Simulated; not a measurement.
**Shell filling in a parabolic well with ω = 0.374 hartree*, with a point charge of +2 at the centre, N = 26 to 29**

Which level does each new electron take in a parabolic well with ω = 0.374 hartree*, with a point charge of +2 at the centre, and at which counts is the dot hardest to charge further? Each count tries a few candidate levels and keeps the lowest.

Program: a radial solver, version 2. Model: non-relativistic spin-polarised Kohn-Sham, PBEsol, spherically averaged shells. All values are calculated.

## (1) The system

| Item | Value |
| --- | --- |
| well | a parabolic well with ω = 0.374 hartree*, with a point charge of +2 at the centre |
| functional | PBEsol |
| levels | named by radial order: 1s, 1p, 1d, 2s, 1f and so on |
| units | effective atomic units, hartree* and bohr* |
| configuration carried in | 1s2 1p6 1d10 2s2 1f(up 5, down 0) (N = 25, energy 85.309318) |

## (2) N = 26

Candidate: add 1f up. The run's settings:

```ini
kind = parabolic
xc = PBESOL
omega = 0.374  # hartree
z = 2  # e
electrons = 26
background = 0  # e
configuration = 1s2 1p6 1d10 2s2 1f(up 6, down 0)
```

Run with:

```
$ python run_model.py task.json out
```

task.json names the series; the program runs every candidate in turn, and a move starts from the lowest state found so far. In the records, mag is the spin moment and err the last SCF error; their hartree and bohr are effective units.

From the run's result record (rounded, not every field):

```text
{
  "status": "converged",
  "energy_total [hartree]": 91.7405189,
  "energy_kinetic [hartree]": 10.07705,
  "energy_external [hartree]": 15.03441,
  "energy_hartree [hartree]": 74.04232,
  "energy_xc [hartree]": -7.413262,
  "energy_background [hartree]": 0.0,
  "orbitals [level, occupation, hartree, mean radius in bohr]": [
    ["1s up", 1, 5.57417, 0.977479],
    ["1p up", 3, 6.20023, 3.87423],
    ["1d up", 5, 6.35148, 4.4805],
    ["2s up", 1, 6.16253, 3.91633],
    ["1f up", 6, 6.51505, 4.85912],
    ["1s down", 1, 5.57064, 0.977771],
    ["1p down", 3, 6.2236, 3.73369],
    ["1d down", 5, 6.38568, 4.40826],
    ["2s down", 1, 6.18866, 3.80638]
  ],
  "r2_mean [bohr^2]": 18.76938,
  "mag [bohr magneton]": 6,
  "err": 1.8e-09
}
```

Candidate: add 2p up. Changed: configuration = 1s2 1p6 1d10 2s2 1f(up 5, down 0) 2p(up 1, down 0).

Result:

```text
{
  "status": "converged",
  "energy_total [hartree]": 91.7749356,
  "energy_kinetic [hartree]": 10.05648,
  "energy_external [hartree]": 14.96749,
  "energy_hartree [hartree]": 74.13141,
  "energy_xc [hartree]": -7.380438,
  "energy_background [hartree]": 0.0,
  "orbitals [level, occupation, hartree, mean radius in bohr]": [
    ["1s up", 1, 5.61187, 1.00202],
    ["1p up", 3, 6.2017, 3.89776],
    ["1d up", 5, 6.35127, 4.49236],
    ["2s up", 1, 6.16574, 3.93412],
    ["1f up", 5, 6.51399, 4.8671],
    ["2p up", 1, 6.5505, 3.92595],
    ["1s down", 1, 5.62069, 0.987557],
    ["1p down", 3, 6.22905, 3.8363],
    ["1d down", 5, 6.38343, 4.44005],
    ["2s down", 1, 6.19198, 3.87031]
  ],
  "r2_mean [bohr^2]": 18.77234,
  "mag [bohr magneton]": 6,
  "err": 1.4e-09
}
```

Candidate: add 1f down. Changed: configuration = 1s2 1p6 1d10 2s2 1f(up 5, down 1).

Result:

```text
{
  "status": "converged",
  "energy_total [hartree]": 91.7731884,
  "energy_kinetic [hartree]": 10.07129,
  "energy_external [hartree]": 15.04989,
  "energy_hartree [hartree]": 74.02935,
  "energy_xc [hartree]": -7.377344,
  "energy_background [hartree]": 0.0,
  "orbitals [level, occupation, hartree, mean radius in bohr]": [
    ["1s up", 1, 5.57189, 0.977131],
    ["1p up", 3, 6.2032, 3.85315],
    ["1d up", 5, 6.356, 4.47146],
    ["2s up", 1, 6.1659, 3.90052],
    ["1f up", 5, 6.52023, 4.85581],
    ["1s down", 1, 5.56958, 0.977301],
    ["1p down", 3, 6.21865, 3.76116],
    ["1d down", 5, 6.37851, 4.42473],
    ["2s down", 1, 6.18315, 3.8288],
    ["1f down", 1, 6.54616, 4.83359]
  ],
  "r2_mean [bohr^2]": 18.77582,
  "mag [bohr magneton]": 4,
  "err": 1e-09
}
```

Candidate: move 1f up to 2p up: the same state as a run above.

Candidate: move 1f up to 1f down: the same state as a run above.

| candidate | configuration | above the lowest (hartree*) |
| --- | --- | --- |
| add 1f up | 1s2 1p6 1d10 2s2 1f(up 6, down 0) | lowest |
| add 2p up | 1s2 1p6 1d10 2s2 1f(up 5, down 0) 2p(up 1, down 0) | 0.0344 |
| add 1f down | 1s2 1p6 1d10 2s2 1f(up 5, down 1) | 0.0327 |
| move 1f up to 2p up | 1s2 1p6 1d10 2s2 1f(up 5, down 0) 2p(up 1, down 0) | 0.0344 |
| move 1f up to 1f down | 1s2 1p6 1d10 2s2 1f(up 5, down 1) | 0.0327 |

The series goes on from 1s2 1p6 1d10 2s2 1f(up 6, down 0).

## (3) N = 27

Candidate: add 1f up. The run's settings:

```ini
kind = parabolic
xc = PBESOL
omega = 0.374  # hartree
z = 2  # e
electrons = 27
background = 0  # e
configuration = 1s2 1p6 1d10 2s2 1f(up 7, down 0)
```

From the run's result record (rounded, not every field):

```text
{
  "status": "converged",
  "energy_total [hartree]": 98.338936,
  "energy_kinetic [hartree]": 10.37881,
  "energy_external [hartree]": 17.00135,
  "energy_hartree [hartree]": 78.65981,
  "energy_xc [hartree]": -7.701034,
  "energy_background [hartree]": 0.0,
  "orbitals [level, occupation, hartree, mean radius in bohr]": [
    ["1s up", 1, 5.74507, 0.975321],
    ["1p up", 3, 6.37252, 3.90973],
    ["1d up", 5, 6.521, 4.52269],
    ["2s up", 1, 6.33459, 3.95071],
    ["1f up", 7, 6.68154, 4.90279],
    ["1s down", 1, 5.74107, 0.975849],
    ["1p down", 3, 6.39874, 3.74759],
    ["1d down", 5, 6.55943, 4.44069],
    ["2s down", 1, 6.36388, 3.82403]
  ],
  "r2_mean [bohr^2]": 19.29555,
  "mag [bohr magneton]": 7,
  "err": 1.2e-09
}
```

Candidate: add 2p up. Changed: configuration = 1s2 1p6 1d10 2s2 1f(up 6, down 0) 2p(up 1, down 0).

Result:

```text
{
  "status": "converged",
  "energy_total [hartree]": 98.3722667,
  "energy_kinetic [hartree]": 10.35777,
  "energy_external [hartree]": 16.93516,
  "energy_hartree [hartree]": 78.74562,
  "energy_xc [hartree]": -7.666279,
  "energy_background [hartree]": 0.0,
  "orbitals [level, occupation, hartree, mean radius in bohr]": [
    ["1s up", 1, 5.78232, 0.999299],
    ["1p up", 3, 6.37385, 3.93308],
    ["1d up", 5, 6.52071, 4.53418],
    ["2s up", 1, 6.33758, 3.96883],
    ["1f up", 6, 6.68043, 4.91032],
    ["2p up", 1, 6.71583, 3.94972],
    ["1s down", 1, 5.79058, 0.98491],
    ["1p down", 3, 6.40434, 3.8536],
    ["1d down", 5, 6.55723, 4.47339],
    ["2s down", 1, 6.36728, 3.8908]
  ],
  "r2_mean [bohr^2]": 19.29819,
  "mag [bohr magneton]": 7,
  "err": 1.5e-09
}
```

Candidate: add 1f down. Changed: configuration = 1s2 1p6 1d10 2s2 1f(up 6, down 1).

Result:

```text
{
  "status": "converged",
  "energy_total [hartree]": 98.3765921,
  "energy_kinetic [hartree]": 10.3722,
  "energy_external [hartree]": 17.01908,
  "energy_hartree [hartree]": 78.64499,
  "energy_xc [hartree]": -7.659673,
  "energy_background [hartree]": 0.0,
  "orbitals [level, occupation, hartree, mean radius in bohr]": [
    ["1s up", 1, 5.7426, 0.974967],
    ["1p up", 3, 6.37526, 3.88905],
    ["1d up", 5, 6.52521, 4.51419],
    ["2s up", 1, 6.33769, 3.93526],
    ["1f up", 6, 6.68634, 4.89989],
    ["1s down", 1, 5.7398, 0.975312],
    ["1p down", 3, 6.39382, 3.77545],
    ["1d down", 5, 6.55229, 4.4575],
    ["2s down", 1, 6.35841, 3.84683],
    ["1f down", 1, 6.71746, 4.87348]
  ],
  "r2_mean [bohr^2]": 19.30271,
  "mag [bohr magneton]": 5,
  "err": 6.9e-10
}
```

Candidate: move 1f up to 2p up: the same state as a run above.

Candidate: move 1f up to 1f down: the same state as a run above.

| candidate | configuration | above the lowest (hartree*) |
| --- | --- | --- |
| add 1f up | 1s2 1p6 1d10 2s2 1f(up 7, down 0) | lowest |
| add 2p up | 1s2 1p6 1d10 2s2 1f(up 6, down 0) 2p(up 1, down 0) | 0.0333 |
| add 1f down | 1s2 1p6 1d10 2s2 1f(up 6, down 1) | 0.0377 |
| move 1f up to 2p up | 1s2 1p6 1d10 2s2 1f(up 6, down 0) 2p(up 1, down 0) | 0.0333 |
| move 1f up to 1f down | 1s2 1p6 1d10 2s2 1f(up 6, down 1) | 0.0377 |

The series goes on from 1s2 1p6 1d10 2s2 1f(up 7, down 0).

From the same record, its empty bound levels (hartree) and its density (bohr, e/bohr³):

```text
empty: [["2p up", 6.7133], ["1g up", 6.8598], ["2d up", 6.9512], ["1f down", 6.7258], ["2p down", 6.7358], ["1g down", 6.9069], ["2d down", 6.9758]]
r: [0.1757, 0.6172, 1.059, 1.5, 1.942, 2.383, 2.825, 3.266, 3.708, 4.149, 4.591, 5.032, 5.474, 5.915, 6.357, 6.799, 7.24, 7.682, 8.123, 8.565]
n: [1.93, 0.3785, 0.0924, 0.03589, 0.02786, 0.03047, 0.03473, 0.03791, 0.03883, 0.03676, 0.03157, 0.02411, 0.01596, 0.008981, 0.004208, 0.001646, 0.0005433, 0.0001505, 3.491e-05, 6.714e-06]
```

[end of part 1 of 2]
